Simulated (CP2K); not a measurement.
# B3LYP-D2/TZV2P-MOLOPT-PBE0-GTH (core potential, admm exchange BECKE88X, admm type ADMMS, NVE dynamics, ngrids 4) run of SnH2F2 (SMILES [F][SnH2][F])

Wanted: a short trajectory of SnH2F2. 

The calculation is run with CP2K 2026.2.

## (1) The molecule

SnH2F2: 5 atoms, total charge 0, spin state singlet. As SMILES, `[F][SnH2][F]`. The coordinates come from a PBE0-D4/def2-TZVP relaxation. The run starts from this shape.

Bond lengths: F1–Sn2 1.909 Å, Sn2–F3 1.909 Å, Sn2–H4 1.692 Å, Sn2–H5 1.692 Å. Angles: F1–Sn2–F3 103.3°, F1–Sn2–H4 107.1°, F1–Sn2–H5 107.1°, F3–Sn2–H4 107.1°, F3–Sn2–H5 107.1°, H4–Sn2–H5 123.6°.

## (2) Molecular dynamics at B3LYP-D2/TZV2P-MOLOPT-PBE0-GTH (core potential, admm exchange BECKE88X, admm type ADMMS, NVE dynamics, ngrids 4)

job.py

```python
import numpy as np
from ase import Atoms
from ase.calculators.cp2k import CP2K
from ase import units
from ase.md.verlet import VelocityVerlet
from ase.md.velocitydistribution import MaxwellBoltzmannDistribution, Stationary, ZeroRotation

atoms = Atoms(['F', 'Sn', 'F', 'H', 'H'],
              positions=[(-0.343500, -0.356300, 1.741400),
                         (0.128900, -0.073200, -0.086200),
                         (-1.231200, 1.110700, -0.712400),
                         (-0.087400, -1.547100, -0.889100),
                         (1.583200, 0.792100, -0.095000)])
atoms.set_cell([9.2, 9.1, 9.0])
atoms.center()
cp2k_input = """
&FORCE_EVAL
  METHOD Quickstep
  &DFT
    BASIS_SET_FILE_NAME BASIS_MOLOPT_UZH
    BASIS_SET_FILE_NAME BASIS_ADMM_UZH
    POTENTIAL_FILE_NAME POTENTIAL_UZH
    CHARGE 0
    MULTIPLICITY 1
    &QS
      METHOD GPW
      EPS_DEFAULT 1.0E-10
    &END QS
    &MGRID
      CUTOFF 450
      REL_CUTOFF 40
      NGRIDS 4
    &END MGRID
    &POISSON
      PERIODIC NONE
      POISSON_SOLVER MULTIPOLE
    &END POISSON
    &SCF
      SCF_GUESS ATOMIC
      EPS_SCF 1.0E-06
      MAX_SCF 40
      &OT ON
        MINIMIZER DIIS
        PRECONDITIONER FULL_ALL
      &END OT
      &OUTER_SCF
        EPS_SCF 1.0E-06
        MAX_SCF 10
      &END OUTER_SCF
    &END SCF
    &XC
      &XC_FUNCTIONAL
        &HYB_GGA_XC_B3LYP
        &END HYB_GGA_XC_B3LYP
      &END XC_FUNCTIONAL
      &HF
        FRACTION 0.2
        &SCREENING
          EPS_SCHWARZ 1.0E-09
          SCREEN_ON_INITIAL_P F
        &END SCREENING
        &INTERACTION_POTENTIAL
          POTENTIAL_TYPE COULOMB
        &END INTERACTION_POTENTIAL
        &MEMORY
          MAX_MEMORY 1750
        &END MEMORY
      &END HF
      &VDW_POTENTIAL
        POTENTIAL_TYPE PAIR_POTENTIAL
        &PAIR_POTENTIAL
          TYPE DFTD2
          REFERENCE_FUNCTIONAL B3LYP
          R_CUTOFF 15
        &END PAIR_POTENTIAL
      &END VDW_POTENTIAL
    &END XC
    &AUXILIARY_DENSITY_MATRIX_METHOD
      ADMM_TYPE ADMMS
      EXCH_CORRECTION_FUNC BECKE88X
    &END AUXILIARY_DENSITY_MATRIX_METHOD
    &PRINT
      &MOMENTS
        PERIODIC F
        REFERENCE COM
        MAX_MOMENT 1
      &END MOMENTS
      &MULLIKEN OFF
      &END MULLIKEN
      &HIRSHFELD OFF
      &END HIRSHFELD
    &END PRINT
  &END DFT
  &SUBSYS
    &KIND F
      BASIS_SET ORB TZV2P-MOLOPT-PBE0-GTH-q7
      BASIS_SET AUX_FIT admm-dzp-q7
      POTENTIAL GTH-PBE0-q7
    &END KIND
    &KIND Sn
      BASIS_SET ORB TZV2P-MOLOPT-PBE0-GTH-q4
      BASIS_SET AUX_FIT admm-dzp-q4
      POTENTIAL GTH-PBE0-q4
    &END KIND
    &KIND H
      BASIS_SET ORB TZV2P-MOLOPT-PBE0-GTH-q1
      BASIS_SET AUX_FIT admm-dzp-q1
      POTENTIAL GTH-PBE0-q1
    &END KIND
  &END SUBSYS
&END FORCE_EVAL
"""
calc = CP2K(command="cp2k.psmp -s", label="job", inp=cp2k_input, basis_set=None, basis_set_file=None, potential_file=None, pseudo_potential=None, xc=None, cutoff=None, max_scf=None, charge=None, uks=False,
            force_eval_method=None, print_level="LOW", poisson_solver=None, stress_tensor=False)
atoms.calc = calc
MaxwellBoltzmannDistribution(atoms, temperature_K=500, rng=np.random.default_rng(9702))
Stationary(atoms)
ZeroRotation(atoms)
dyn = VelocityVerlet(atoms, timestep=1 * units.fs, trajectory="md.traj")
def report():
    print(f"{dyn.nsteps:4d} {atoms.get_potential_energy():16.6f} {atoms.get_kinetic_energy():10.6f} {atoms.get_temperature():8.1f}")
dyn.attach(report)
print("step   Epot/eV   Ekin/eV   T/K")
dyn.run(25)
```

Started as:

```console
OMP_NUM_THREADS=2 python job.py
```

What it wrote:

```text
job.py:116: DeprecationWarning: Use thermalize_momenta
  MaxwellBoltzmannDistribution(atoms, temperature_K=500, rng=np.random.default_rng(9702))
step   Epot/eV   Ekin/eV   T/K
   0     -1446.511126   0.394416    610.3
   1     -1446.510056   0.393286    608.5
   2     -1446.489369   0.372996    577.1
   3     -1446.454732   0.339043    524.6
   4     -1446.416297   0.301211    466.1
   5     -1446.383126   0.268224    415.0
   6     -1446.358124   0.242963    375.9
   7     -1446.337220   0.221574    342.8
   8     -1446.313402   0.197498    305.6
   9     -1446.282787   0.166999    258.4
  10     -1446.247195   0.131744    203.8
  11     -1446.212314   0.097328    150.6
  12     -1446.185275   0.070583    109.2
  13     -1446.171307   0.056737     87.8
  14     -1446.172216   0.057541     89.0
  15     -1446.186179   0.071189    110.1
  16     -1446.208027   0.092588    143.3
  17     -1446.230850   0.115024    178.0
  18     -1446.248886   0.132940    205.7
  19     -1446.260537   0.144825    224.1
  20     -1446.269568   0.154335    238.8
  21     -1446.282871   0.167847    259.7
  22     -1446.304432   0.189306    292.9
  23     -1446.332430   0.216747    335.4
  24     -1446.359092   0.242856    375.8
  25     -1446.376121   0.259658    401.8
```

job.out:

```text
CP2K| version string:                                       CP2K version 2026.2
 CP2K| Input file name                                                   job.inp

 GLOBAL| Basis set file name                                    BASIS_MOLOPT_UZH
 GLOBAL| Potential file name                                       POTENTIAL_UZH
 GLOBAL| Coordinate file name                                      __STD_INPUT__
 GLOBAL| Method name                                                        CP2K
 GLOBAL| Project name                                                        job
 GLOBAL| Run type                                                   ENERGY_FORCE
 GLOBAL| FFT library                                                       FFTW3
 GLOBAL| Diagonalization library                                       ScaLAPACK
 GLOBAL| Global print level                                                  LOW
 GLOBAL| Total number of message passing processes                             1
 GLOBAL| Number of threads for this process                                    2
 GLOBAL| CPU model name                                                  UNKNOWN

 GENERATE|  Preliminary Number of Bonds generated:                             0
 GENERATE|  Achieved consistency in connectivity generation.

 TOTAL NUMBERS AND MAXIMUM NUMBERS

  Total number of            - Atomic kinds:                                   3
                             - Atoms:                                          5
                             - Shell sets:                                     5
                             - Shells:                                        39
                             - Primitive Cartesian functions:                 24
                             - Cartesian basis functions:                    132
                             - Spherical basis functions:                    115

[... 66 lines left out ...]
  Decoupling Energy:                                               0.0027292574
[... 15 lines left out ...]
  Decoupling Energy:                                               0.0007989701
[... 15 lines left out ...]
  Decoupling Energy:                                               0.0008086339
[... 15 lines left out ...]
  Decoupling Energy:                                               0.0008093577
[... 15 lines left out ...]
  Decoupling Energy:                                               0.0008094101
[... 21 lines left out ...]
  Total energy:                                               -53.15830805955237
[... 32 lines left out ...]
  Exchange-correlation energy:                                 -9.06758003093081
[... 15 lines left out ...]
  Decoupling Energy:                                               0.0008094411
[... 39 lines left out ...]
  Decoupling Energy:                                               0.0008669962
[... 19 lines left out ...]
  outer SCF iter =    1 RMS gradient =   0.55E-06 energy =        -53.1582687357
[... 41 lines left out ...]
  Decoupling Energy:                                               0.0009240621
[... 19 lines left out ...]
  Dispersion energy:                                           -0.00149062218850
[... 41 lines left out ...]
  Decoupling Energy:                                               0.0009778376
[... 21 lines left out ...]
  Exchange-correlation energy:                                 -9.07805847491697
[... 15 lines left out ...]
  Decoupling Energy:                                               0.0009773898
[... 9 lines left out ...]
 Number of orbital functions:                                                115
 Number of independent orbital functions:                                    115

 SCF WAVEFUNCTION OPTIMIZATION

  ----------------------------------- OT ---------------------------------------
  Minimizer      : DIIS                : direct inversion
                                         in the iterative subspace
                                         using   7 DIIS vectors
                                         safer DIIS on
  Preconditioner : FULL_ALL            : diagonalization, state selective
  Precond_solver : DEFAULT
  stepsize       :    0.15000000                  energy_gap     :    0.08000000
  eps_taylor     :   0.10000E-15                  max_taylor     :             4
  ----------------------------------- OT ---------------------------------------

  Step     Update method      Time    Convergence         Total energy    Change
  ------------------------------------------------------------------------------
  Decoupling Energy:                                               0.0010241759
     1 OT DIIS     0.15E+00    1.2     0.00011299       -53.1548215061 -5.32E+01
  Decoupling Energy:                                               0.0010246381
     2 OT DIIS     0.15E+00    1.4     0.00004069       -53.1548229371 -1.43E-06
  Decoupling Energy:                                               0.0010235966
     3 OT DIIS     0.15E+00    1.2     0.00001902       -53.1548231293 -1.92E-07
  Decoupling Energy:                                               0.0010237722
     4 OT DIIS     0.15E+00    1.2     0.00000346       -53.1548231523 -2.30E-08
  Decoupling Energy:                                               0.0010236383
     5 OT DIIS     0.15E+00    1.2     0.00000044       -53.1548231539 -1.52E-09

  *** SCF run converged in     5 steps ***

  Electronic density on regular grids:        -20.0000000017       -0.0000000017
  Core density on regular grids:               19.9999999978       -0.0000000022
  Total charge density on r-space grids:       -0.0000000039
  Total charge density g-space grids:          -0.0000000039

  Overlap energy of the core charge distribution:               0.00000353527863
  Self energy of the core charge distribution:               -141.49482615044101
  Core Hamiltonian energy:                                     38.87173936155682
  Hartree energy:                                              60.560807
```

Wall time 4.9 min (2 threads of Arm Neoverse V2, shared host); peak memory 1.2 GiB.

Steps, from the record of the run:

```
step  potential energy change (eV)  largest force (eV/Å)  temperature (K)
   0                        0.0000                0.8063              610
   2                        0.0218                0.9635              577
   4                        0.0948                1.2817              466
   6                        0.1530                1.4915              376
   8                        0.1977                1.3443              306
  10                        0.2639                1.1378              204
  12                        0.3259                1.0290              109
  14                        0.3389                0.9930               89
  16                        0.3031                1.0714              143
  18                        0.2622                1.2464              206
  20                        0.2416                1.5241              239
  22                        0.2067                1.5632              293
  24                        0.1520                1.1823              376
  25                        0.1350                1.1752              402
```

## (3) What came out

At B3LYP-D2/TZV2P-MOLOPT-PBE0-GTH (core potential, admm exchange BECKE88X, admm type ADMMS, NVE dynamics, ngrids 4):

| quantity | value |
| --- | --- |
| potential energy of the last frame | -53.15335 Eh |

In words: The run spans only 25 fs, too short to be equilibrated. The temperature averages 226 K over its second half, against 610 K at the start, as kinetic energy flows into the vibrations of a start near a minimum.
